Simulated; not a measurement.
# Si2Br3: what a guessed cell relaxes into, part 2 of 3

Where does this trial cell of Si2Br3 go when cell and atoms are let free?

DFT PBE+D3(BJ), scalar-relativistic, plane waves, PAW.

## Step 4: Final relaxation

The end of the coarse run is made exact in the group found at a tolerance of 0.06 Å and reduced to its primitive cell.

input.yaml

```yaml
crystal:
  lattice:
    - [4.2567211212, 0.0, 0.0]
    - [-2.1283605606, 3.6864286278, 0.0]
    - [0.0, 0.0, 9.0938470546]
  atoms:
    - { symbol: Si, position: [0.3333333333, 0.6666666667, 0.8092097705] }
    - { symbol: Si, position: [0.6666666667, 0.3333333333, 0.1907902295] }
    - { symbol: Br, position: [0.6666666667, 0.3333333333, 0.6685110548] }
    - { symbol: Br, position: [0.0, 0.0, 0.0] }
    - { symbol: Br, position: [0.3333333333, 0.6666666667, 0.3314889452] }
basis:
  ecutwfc: 420
kpoints:
  mp_grid: { grid: [12, 12, 4] }
hamiltonian:
  xc: pbe
  dispersion: d3bj
scf:
  occupations: { method: gaussian, width: 0.1 }
output:
  forces: true
  stress: true
  eigenvalues: true
  write_density: true
  write_potential: true
  elf: true
  volumetric_format: npy
relax:
  adjacent_minimum: "off"
  f_tol: 0.01
  max_steps: 80
  cell: { stress_tol: 0.05 }
```

The run is started by

```bash
$ dft run input.yaml --threads 1 --pin off --max-ram 2048MiB --backend cpu --events-out ev --progress --plain --runs-dir out
```

The log of the run:

```text
Warning: RAYON_NUM_THREADS=1 ignored (pool sized by the plan → 1); use --threads N
Engine: dft, aarch64-unknown-linux-gnu
Pseudopotentials: kind: paw
Pseudopotential: Si, paw, valence charge 4, recommended cutoff 420 eV (normal), Si.paw
Pseudopotential: Br, paw, valence charge 7, recommended cutoff 420 eV (normal), Br.paw
Functional definition: PBE
  parameter kappa = 0.804
  parameter beta = 0.06672455060314922
  exchange = pbe_x(kappa = kappa, mu = beta*pi^2/3)
  correlation = pbe_c(beta = beta)
Crystal: 5 atoms, lattice volume = 142.702 Å³
Basis set: ecut = 420 eV, 2773 PW (Γ), exchange–correlation on 60×60×128 points (8 copies of the dense FFT grid, shifted against one another)
Bands: 20, of which v1, the nominal top of the filled ones, is band 15 counted from 1 (14 counted from 0)
Symmetry: 12 space group operations
Space group: P-3m1 (ITA 164), of the structure as read, at distance tolerance 5.2e-5 Å
k-points: 69 of 576
Non-local potential: Si, projectors of the file, l = 0: 2, l = 1: 2, l = 2: 2
Non-local potential: Br, projectors of the file, l = 0: 2, l = 1: 2, l = 2: 2
PAW form: soft (Blöchl's): semilocal exchange-correlation on the pseudo side does not see the compensation charge
PAW one-centre angular grid: Si, 110 points (default); XC on 64 Gauss nodes
PAW one-centre angular grid: Br, 110 points (default); XC on 64 Gauss nodes
Initial density: superposition of atomic densities (neutral atoms: chi_scale 0, normalization atom), corrected by the library's trained network
Initial wavefunctions: pseudopotential atomic-orbital guess
Functional: x = pbe(κ = 0.804, μ = 0.2195149727645171), c = pbe(β = 0.06672455060314922)
SCF iter   1: F=—  HF=-9621.849880 eV  |F-HF|=—  |Δ(HF+E_count)|=         —  Δρ=2.23e-3  dr2=1.98e-2  ethr=1.77e-3  ⟨swp⟩=7.6  Hψ=8095  notcnv=0
preconditioner: auto → LDOS  [metal: Δε(μ)=0.006 eV  Ē_g=6.390 eV  σ=0.100 eV  W_gap=0.04  n_scr=24 (ndim 8)  ℏωp=14.9 eV  f_vac=0.016  D(μ)=3.20/eV (n_scr^D=22)  β→1.0]
SCF iter   2: F=—  HF=-9621.848673 eV  |F-HF|=—  |Δ(HF+E_count)|=   1.21e-3  Δρ=1.61e-3  dr2=9.88e-3  ethr=6.83e-5  ⟨swp⟩=2.0  Hψ=2772  notcnv=0
SCF iter   3: F=—  HF=-9621.847314 eV  |F-HF|=—  |Δ(HF+E_count)|=   1.36e-3  Δρ=2.83e-4  dr2=2.59e-4  ethr=3.41e-5  ⟨swp⟩=2.1  Hψ=1994  notcnv=0
SCF iter   4: F=—  HF=-9621.847415 eV  |F-HF|=—  |Δ(HF+E_count)|=   1.01e-4  Δρ=1.04e-4  dr2=2.40e-5  ethr=8.92e-7  ⟨swp⟩=2.0  Hψ=2129  notcnv=0
SCF iter   5: F=—  HF=-9621.847424 eV  |F-HF|=—  |Δ(HF+E_count)|=   8.68e-6  Δρ=2.07e-5  dr2=1.00e-6  ethr=8.28e-8  ⟨swp⟩=2.0  Hψ=2158  notcnv=0
SCF iter   6: F=-9621.847425 eV  HF=-9621.847425 eV  |F-HF|=5.40e-8  |Δ(HF+E_count)|=   9.09e-7  Δρ=5.05e-6  dr2=4.76e-8  ethr=3.45e-10  ⟨swp⟩=14.2  Hψ=12943  notcnv=0
WARN: dispersion: an atom stands within reach of a switch of its C6 between two reference coordination numbers of its element: through that C6 alone, e_disp changes by 0.025 eV or more while the distances to its neighbours run over a stretch of 0.05 Å that contains this geometry (sites counted from 0 in the run's list of atoms or, in a supercell that it derives, in that cell's: here a list of 5) — site 0 (Si): coordination number 3.221 (about 2.84 to 3.60 with every neighbour 0.05 Å farther or nearer), switch near 3.404 between the references 2.941 (weight 0.79) and 3.868 (weight 0.20), e_disp changing by some 0.06 eV; site 1 (Si): coordination number 3.221 (about 2.84 to 3.60 with every neighbour 0.05 Å farther or nearer), switch near 3.404 between the references 2.941 (weight 0.79) and 3.868 (weight 0.20), e_disp changing by some 0.06 eV; some 0.12 eV in sum. This is how the published method behaves, and the energy and the forces stay consistent. Where you compare this geometry's total energy with another's, compare their components.e_disp too, and, where the geometries are yours to choose, keep both on one side of the switch, which a site's coordination number tells: a relaxation that ends in reach of it can search the other side under relax.adjacent_minimum: search, except where no move that the cell, the constraints and the symmetry allow carries the atom there
SCF 1 converged in 6 iterations: F = -9621.847425 eV  dr2 = 4.76e-8
relax step   1: F+E_penalty+E_count = -9621.84742488 eV  Δ(F+E_penalty+E_count) = +0.000e0 eV  max|allowed force component| = 4.598e-2 eV/Å  Δτ_max = 0.0000 Å  P = +0.146 GPa  Ω = 142.702 Å³  (6 SCF iters, dr2 threshold 1.00e-7 eV, accepted)
Crystal: 5 atoms, lattice volume = 142.790 Å³
Initial density: handed on by an earlier stage of this run
Initial wavefunctions: those handed on with the density
iter 1 solved again at ethr=2.74e-6 eV; its pass at ethr=3.10e-3 eV (dr2=7.95e-4 eV) is discarded
SCF iter   1: F=—  HF=-9621.848861 eV  |F-HF|=—  |Δ(HF+E_count)|=         —  Δρ=4.06e-4  dr2=6.86e-4  ethr=2.74e-6  ⟨swp⟩=3.1  Hψ=8744  notcnv=0
preconditioner: auto → LDOS  [metal: Δε(μ)=0.002 eV  Ē_g=8.653 eV  σ=0.100 eV  W_gap=0.01  n_scr=24 (ndim 8)  ℏωp=16.7 eV  f_vac=0.020  D(μ)=3.23/eV (n_scr^D=22)  β→1.0]
SCF iter   2: F=—  HF=-9621.848728 eV  |F-HF|=—  |Δ(HF+E_count)|=   1.33e-4  Δρ=1.93e-4  dr2=9.15e-5  ethr=2.36e-6  ⟨swp⟩=2.5  Hψ=2138  notcnv=0
SCF iter   3: F=—  HF=-9621.848721 eV  |F-HF|=—  |Δ(HF+E_count)|=   6.86e-6  Δρ=7.31e-5  dr2=3.02e-5  ethr=3.16e-7  ⟨swp⟩=2.1  Hψ=2062  notcnv=0
SCF iter   4: F=—  HF=-9621.848718 eV  |F-HF|=—  |Δ(HF+E_count)|=   3.87e-6  Δρ=3.20e-5  dr2=3.22e-6  ethr=1.04e-7  ⟨swp⟩=2.6  Hψ=2086  notcnv=0
SCF iter   5: F=—  HF=-9621.848717 eV  |F-HF|=—  |Δ(HF+E_count)|=   5.17e-7  Δρ=9.45e-6  dr2=3.21e-7  ethr=1.11e-8  ⟨swp⟩=2.7  Hψ=2313  notcnv=0
SCF iter   6: F=-9621.848717 eV  HF=-9621.848717 eV  |F-HF|=2.54e-9  |Δ(HF+E_count)|=   1.30e-8  Δρ=1.97e-6  dr2=8.96e-9  ethr=5.64e-10  ⟨swp⟩=10.3  Hψ=10423  notcnv=0
WARN: dispersion: an atom stands within reach of a switch of its C6 between two reference coordination numbers of its element: through that C6 alone, e_disp changes by 0.025 eV or more while the distances to its neighbours run over a stretch of 0.05 Å that contains this geometry (sites counted from 0 in the run's list of atoms or, in a supercell that it derives, in that cell's: here a list of 5) — site 0 (Si): coordination number 3.187 (about 2.80 to 3.57 with every neighbour 0.05 Å farther or nearer), switch near 3.404 between the references 2.941 (weight 0.83) and 3.868 (weight 0.17), e_disp changing by some 0.06 eV; site 1 (Si): coordination number 3.187 (about 2.80 to 3.57 with every neighbour 0.05 Å farther or nearer), switch near 3.404 between the references 2.941 (weight 0.83) and 3.868 (weight 0.17), e_disp changing by some 0.06 eV; some 0.12 eV in sum. This is how the published method behaves, and the energy and the forces stay consistent. Where you compare this geometry's total energy with another's, compare their components.e_disp too, and, where the geometries are yours to choose, keep both on one side of the switch, which a site's coordination number tells: a relaxation that ends in reach of it can search the other side under relax.adjacent_minimum: search, except where no move that the cell, the constraints and the symmetry allow carries the atom there
SCF 2 converged in 6 iterations: F = -9621.848717 eV  dr2 = 8.96e-9
relax step   2: F+E_penalty+E_count = -9621.84871709 eV  Δ(F+E_penalty+E_count) = -1.292e-3 eV  max|allowed force component| = 3.997e-2 eV/Å  Δτ_max = 0.0110 Å  P = -0.296 GPa  Ω = 142.790 Å³  energy of the carried Pulay correction = -5.902e-6 eV  (6 SCF iters, dr2 threshold 1.63e-7 eV, accepted)
Crystal: 5 atoms, lattice volume = 143.008 Å³
iter 1 solved again at ethr=2.21e-6 eV; its pass at ethr=3.10e-3 eV (dr2=6.41e-4 eV) is discarded
SCF iter   1: F=—  HF=-9621.850091 eV  |F-HF|=—  |Δ(HF+E_count)|=         —  Δρ=4.50e-4  dr2=5.57e-4  ethr=2.21e-6  ⟨swp⟩=3.0  Hψ=9013  notcnv=0
preconditioner: auto → LDOS  [metal: Δε(μ)=0.007 eV  Ē_g=8.639 eV  σ=0.100 eV  W_gap=0.04  n_scr=22 (ndim 8)  ℏωp=16.6 eV  f_vac=0.021  D(μ)=3.29/eV (n_scr^D=22)  β→1.0]
SCF iter   2: F=—  HF=-9621.850083 eV  |F-HF|=—  |Δ(HF+E_count)|=   8.09e-6  Δρ=2.83e-4  dr2=3.38e-4  ethr=1.92e-6  ⟨swp⟩=2.2  Hψ=2168  notcnv=0
SCF iter   3: F=—  HF=-9621.850010 eV  |F-HF|=—  |Δ(HF+E_count)|=   7.26e-5  Δρ=5.82e-5  dr2=9.99e-6  ethr=1.16e-6  ⟨swp⟩=2.2  Hψ=2065  notcnv=0
SCF iter   4: F=-9621.850010 eV  HF=-9621.850010 eV  |F-HF|=1.09e-7  |Δ(HF+E_count)|=   3.07e-7  Δρ=1.15e-5  dr2=2.49e-7  ethr=1.35e-9  ⟨swp⟩=10.4  Hψ=12485  notcnv=0
WARN: dispersion: an atom stands within reach of a switch of its C6 between two reference coordination numbers of its element: through that C6 alone, e_disp changes by 0.025 eV or more while the distances to its neighbours run over a stretch of 0.05 Å that contains this geometry (sites counted from 0 in the run's list of atoms or, in a supercell that it derives, in that cell's: here a list of 5) — site 0 (Si): coordination number 3.199 (about 2.81 to 3.59 with every neighbour 0.05 Å farther or nearer), switch near 3.404 between the references 2.941 (weight 0.82) and 3.868 (weight 0.18), e_disp changing by some 0.06 eV; site 1 (Si): coordination number 3.199 (about 2.81 to 3.59 with every neighbour 0.05 Å farther or nearer), switch near 3.404 between the references 2.941 (weight 0.82) and 3.868 (weight 0.18), e_disp changing by some 0.06 eV; some 0.12 eV in sum. This is how the published method behaves, and the energy and the forces stay consistent. Where you compare this geometry's total energy with another's, compare their components.e_disp too, and, where the geometries are yours to choose, keep both on one side of the switch, which a site's coordination number tells: a relaxation that ends in reach of it can search the other side under relax.adjacent_minimum: search, except where no move that the cell, the constraints and the symmetry allow carries the atom there
SCF 3 converged in 4 iterations: F = -9621.850010 eV  dr2 = 2.49e-7
relax step   3: F+E_penalty+E_count = -9621.85001007 eV  Δ(F+E_penalty+E_count) = -1.293e-3 eV  max|allowed force component| = 1.376e-2 eV/Å  Δτ_max = 0.0164 Å  P = -0.191 GPa  Ω = 143.008 Å³  energy of the carried Pulay correction = -2.038e-5 eV  (4 SCF iters, dr2 threshold 3.90e-7 eV, accepted)
[... 10 lines left out ...]
relax step   4: F+E_penalty+E_count = -9621.85060642 eV  Δ(F+E_penalty+E_count) = -5.964e-4 eV  max|allowed force component| = 1.214e-2 eV/Å  Δτ_max = 0.0037 Å  P = -0.024 GPa  Ω = 142.511 Å³  energy of the carried Pulay correction = +1.267e-5 eV  (4 SCF iters, dr2 threshold 1.51e-7 eV, accepted)
[... 10 lines left out ...]
relax step   5: F+E_penalty+E_count = -9621.85076282 eV  Δ(F+E_penalty+E_count) = -1.564e-4 eV  max|allowed force component| = 1.123e-2 eV/Å  Δτ_max = 0.0038 Å  P = +0.019 GPa  Ω = 142.211 Å³  energy of the carried Pulay correction = +3.271e-5 eV  (5 SCF iters, dr2 threshold 1.02e-8 eV, accepted)
[... 10 lines left out ...]
relax step   6: F+E_penalty+E_count = -9621.85083023 eV  Δ(F+E_penalty+E_count) = -6.741e-5 eV  max|allowed force component| = 3.276e-4 eV/Å  Δτ_max = 0.0045 Å  P = -0.006 GPa  Ω = 142.116 Å³  energy of the carried Pulay correction = +3.900e-5 eV  (4 SCF iters, dr2 threshold 7.89e-9 eV, accepted)
Basis set: ecut = 420 eV, 2795 PW (Γ), exchange–correlation on 60×60×120 points (8 copies of the dense FFT grid, shifted against one another)
Initial wavefunctions: pseudopotential atomic-orbital guess (no wavefunctions were taken with the density)
iter 1 solved again at ethr=2.01e-7 eV; its pass at ethr=3.10e-3 eV (dr2=5.83e-5 eV) is discarded
SCF iter   1: F=—  HF=-9621.850798 eV  |F-HF|=—  |Δ(HF+E_count)|=         —  Δρ=9.66e-6  dr2=1.82e-8  ethr=2.01e-7  ⟨swp⟩=4.0  Hψ=12850  notcnv=0
eigensolver tolerance schedule: the retry pair's looser diagonalisation over-reported the residual by 3208.76 of it (diagonalisation noise at 0.26 of the residual, at the tolerance the schedule requests for it); recorded, not acted on — ethr = c·dr2/N_el stays at c = 1.0e-1
preconditioner: auto → LDOS  [metal: Δε(μ)=0.006 eV  Ē_g=8.730 eV  σ=0.100 eV  W_gap=0.03  n_scr=22 (ndim 8)  ℏωp=16.8 eV  f_vac=0.021  D(μ)=3.28/eV (n_scr^D=22)  β→1.0]
SCF iter   2: F=—  HF=-9621.850795 eV  |F-HF|=—  |Δ(HF+E_count)|=   2.54e-6  Δρ=1.52e-6  dr2=6.71e-9  ethr=6.26e-11  ⟨swp⟩=3.3  Hψ=3413  notcnv=0
SCF iter   3: F=—  HF=-9621.850795 eV  |F-HF|=—  |Δ(HF+E_count)|=  8.26e-10  Δρ=6.13e-7  dr2=9.75e-10  ethr=2.31e-11  ⟨swp⟩=2.1  Hψ=2050  notcnv=0
SCF iter   4: F=-9621.850795 eV  HF=-9621.850795 eV  |F-HF|=2.91e-11  |Δ(HF+E_count)|=  1.13e-10  Δρ=1.80e-7  dr2=4.94e-11  ethr=1.00e-12  ⟨swp⟩=7.1  Hψ=9112  notcnv=0
WARN: dispersion: an atom stands within reach of a switch of its C6 between two reference coordination numbers of its element: through that C6 alone, e_disp changes by 0.025 eV or more while the distances to its neighbours run over a stretch of 0.05 Å that contains this geometry (sites counted from 0 in the run's list of atoms or, in a supercell that it derives, in that cell's: here a list of 5) — site 0 (Si): coordination number 3.212 (about 2.82 to 3.60 with every neighbour 0.05 Å farther or nearer), switch near 3.404 between the references 2.941 (weight 0.80) and 3.868 (weight 0.19), e_disp changing by some 0.06 eV; site 1 (Si): coordination number 3.212 (about 2.82 to 3.60 with every neighbour 0.05 Å farther or nearer), switch near 3.404 between the references 2.941 (weight 0.80) and 3.868 (weight 0.19), e_disp changing by some 0.06 eV; some 0.12 eV in sum. This is how the published method behaves, and the energy and the forces stay consistent. Where you compare this geometry's total energy with another's, compare their components.e_disp too, and, where the geometries are yours to choose, keep both on one side of the switch, which a site's coordination number tells: a relaxation that ends in reach of it can search the other side under relax.adjacent_minimum: search, except where no move that the cell, the constraints and the symmetry allow carries the atom there
SCF 7 converged in 4 iterations: F = -9621.850795 eV  dr2 = 4.94e-11
relax step   7: F+E_penalty+E_count = -9621.85079502 eV  Δ(F+E_penalty+E_count) = +3.521e-5 eV  max|allowed force component| = 3.142e-4 eV/Å  Δτ_max = 0.0000 Å  P = -0.006 GPa  Ω = 142.116 Å³  stress off target by 6.68e-3 GPa  SCF on the basis re-selected at this cell (its energy is not comparable with the rows above)  (4 SCF iters)
basis re-selected at this cell: Δ(F+E_penalty+E_count) = +3.521e-5 eV, ΔP = +0.000 GPa vs the last step (what re-selecting the basis moved, of the pressure what is left beyond the Pulay correction that the steps carried, after the strain that the cell walked since its last selection, with what the two solves' SCF thresholds leave and, on support functions, any second-order correction that the steps lacked; it is no measure of the basis error at this ecutwfc). The dense FFT grid was sized anew with the basis: this SCF ran on 30×30×60 points, the steps before it on 30×30×64, so part of this shift can come from that change (see relax.cell in the input reference). This SCF's stress stands 6.68e-3 GPa from its target on what of the cell is left free (relax.cell.stress_tol is 5.00e-2 GPa) and its largest allowed force component is 3.14e-4 eV/Å (relax.f_tol is 1.00e-2 eV/Å): within both
SCF converged after 4 iterations
Free energy (F): -9621.850795 eV
Harris-Foulkes:  -9621.850795 eV  (|F-HF|=2.91e-11)
Internal energy: -9621.834418 eV  (E = F + TS)
E sigma→0 (E₀):  -9621.842606 eV
Entropy (-TS):   -0.016377 eV (-3.275 meV/atom)
Fermi energy:    5.256508 eV
--- Per-component energies (eV) ---
  E_band       = -58.524568
  E_kinetic    = 465.765321
  E_local      = -737.996526  (includes V_loc(G=0)·N_el)
  E_nonlocal   = 264.707302
  E_hartree    = 191.026546
  E_xc         = -897.436110
  E_vxc        = -395.446220  (∫ρ·V_xc dr)
  E_paw        = -7763.195200  (= ΣΔE_a)
  E_vpaw       = -37.607541  (= ΣTr[D̂ρ^β])
  E_aug_tail   = 0.000019  (compensation charges beyond the density's cutoff)
  E_ewald      = -1143.356450
  E_disp       = -1.349319  (pairwise vdW)
  E_smearing   = -0.016377  (= −TS)
  E_closure    = -0.000000  (closes the sum)
  Σ components = -9621.850795   (vs F -9621.850795, Δ=0.00e0)
--- Forces (eV/Å), atoms counted from 1 ---
  atom   1  Si     0.00000000    -0.00000000     0.00031423
  atom   2  Si     0.00000000     0.00000000    -0.00031423
  atom   3  Br     0.00000000     0.00000000    -0.00014605
  atom   4  Br     0.00000000     0.00000000     0.00000000
  atom   5  Br     0.00000000    -0.00000000     0.00014605
  max |Σ_I F_I| component: 1.30e-16 eV/Å
--- Stress (GPa, compression-positive) ---
       -0.005044      -0.000000       0.000000
       -0.000000      -0.005044      -0.000000
       -0.000000      -0.000000      -0.006681
  P = ⅓ Tr σ = -0.0056 GPa (-0.056 kbar)
--- Band table (eV; the first three rows and the last of 69) ---
  k-point 0: bands = ["-11.7183", "-11.1828", "-11.1103", "-2.9834", "-2.1503", "0.8614", "0.8614", "0.8628", "0.8628", "1.0550", "1.0550", "1.3978", "1.7907", "2.7069", "4.3003", "5.4216", "5.4216", "5.9103", "6.4917", "6.4917"]
  k-point 1: bands = ["-11.6949", "-11.2948", "-11.0201", "-3.0165", "-2.1087", "0.8542", "0.8542", "0.8823", "0.8823", "1.0416", "1.0416", "1.2680", "1.9592", "2.6812", "4.2461", "5.4001", "5.4001", "5.9611", "6.5345", "6.5345"]
  k-point 2: bands = ["-11.6651", "-11.3687", "-10.9745", "-3.0470", "-2.0696", "0.8527", "0.8527", "0.8985", "0.8985", "1.0258", "1.0258", "1.1792", "2.1008", "2.6403", "4.1967", "5.3799", "5.3799", "6.0072", "6.5765", "6.5765"]
  k-point 68: bands = ["-11.2225", "-10.9992", "-10.9992", "-3.4564", "-3.4564", "-1.1130", "-0.3714", "-0.3714", "-0.0947", "0.7259", "0.7259", "1.0673", "2.9814", "2.9814", "6.4931", "6.4931", "6.5747", "7.3979", "7.3979", "7.6821"]
--- Relaxed structure (6 steps of the walk, 6 accepted, 1 SCFs on fresh bases) ---
  F+E_penalty+E_count = -9621.85079502 eV   max|allowed force component| = 3.142e-4 eV/Å   (the final SCF, on the basis selected at the relaxed cell)
  cell:  # Å, volume = 142.1165 Å³
    - [4.291277919298641, -3.346813498036189e-33, -3.767144115797727e-18]
    - [-2.1456389596493204, 3.7163556928118506, 1.8835720578988667e-18]
    - [-8.047939117038901e-18, -1.0724948571250288e-32, 8.911287544971406]
  atoms:
    - { symbol: Si, position: [0.3333333333333333, 0.6666666666666666, 0.8109983675924138] }
    - { symbol: Si, position: [0.6666666666666666, 0.3333333333333333, 0.18900163240758616] }
    - { symbol: Br, position: [0.6666666666666666, 0.3333333333333333, 0.6682677631730962] }
    - { symbol: Br, position: [-9.18068723022318e-34, -6.217010731042477e-34, -6.199632854032657e-20] }
    - { symbol: Br, position: [0.3333333333333333, 0.6666666666666666, 0.33173223682690384] }
```

Run time: 68 s. Hardware: 1 thread of Arm Neoverse V2, shared host; peak memory 0.47 GiB.

Step by step:

```csv
step,energy from step 1 (eV/cell),largest force component (eV/Å),pressure (GPa),volume (Å³)
1,0.0000,0.0460,0.15,142.70
2,-0.0013,0.0400,-0.30,142.79
3,-0.0026,0.0138,-0.19,143.01
4,-0.0032,0.0121,-0.02,142.51
5,-0.0033,0.0112,0.02,142.21
6,-0.0034,0.0003,-0.01,142.12
7,-0.0034,0.0003,-0.01,142.12
```

Step 1 is the start. Step 7 repeats the geometry before it on a plane-wave basis chosen anew for that cell, so its energy need not be comparable with the rows above.

|  | before | after | change |
| --- | --- | --- | --- |
| a (Å) | 4.257 | 4.291 | +0.8 % |
| b (Å) | 4.257 | 4.291 | +0.8 % |
| c (Å) | 9.094 | 8.911 | -2.0 % |
| volume (Å³/atom) | 28.54 | 28.42 | -0.4 % |
| shortest distance (Å) | 2.771 | 2.785 | +0.5 % |
| space group (0.01 Å) | P-3m1 | P-3m1 | same |

Forces and stress were held to the start's 12 operations: a distortion of lower symmetry was not tested.

Density in a lattice plane of the grid's cell (edges 4.29 and 8.91 Å, at 0.333 of the third edge), which holds Si and Br.

Values in e/Å³, 12 rows by 6 columns:
```
0.11 0.21 0.11 0.03 0.02 0.04
0.10 0.16 0.11 0.09 0.13 0.09
0.14 0.11 0.15 0.57 1.05 0.58
0.15 0.05 0.16 1.09 0.16 1.05
0.06 0.02 0.07 0.50 1.04 0.50
0.02 0.02 0.02 0.06 0.10 0.06
0.06 0.11 0.07 0.03 0.02 0.03
0.15 0.25 0.16 0.10 0.13 0.10
0.14 0.14 0.15 0.32 0.31 0.32
0.10 0.06 0.11 0.35 0.12 0.34
0.11 0.13 0.11 0.20 0.32 0.20
0.15 0.28 0.15 0.06 0.05 0.06
```
Columns run along the first of these edges and rows up along the second, over one cell in 6 and 12 even steps from the bottom left corner. Atoms in the plane (fractional): Si at (0.67, 0.19), Br at (0.67, 0.67).

ELF in the same plane.

Ten even steps from '0' (0.00) to '9' (0.91):
```
355531000001
133310000000
134321123210
234322578752
223336998986
411148930398
510158910288
400048998998
100015899985
000000245420
134310000000
467641000001
577752234322
467643688853
234335888885
211126889886
100026988886
123214899984
356532378732
467641112112
```
Columns run along the first of these edges and rows up along the second, over one cell in 12 and 20 even steps from the bottom left corner. Atoms in the plane (fractional): Si at (0.67, 0.19), Br at (0.67, 0.67).

Both are smooth fields of the valence electrons: close to the nuclei they are not physical.

The highest ELF values outside the cores: 0.92 beside Si, off the lines to its neighbours, 0.9 Å from Si; 0.91 in the shell around Br, 0.8 Å from Br.

(Part 2 of 3 ends here.)
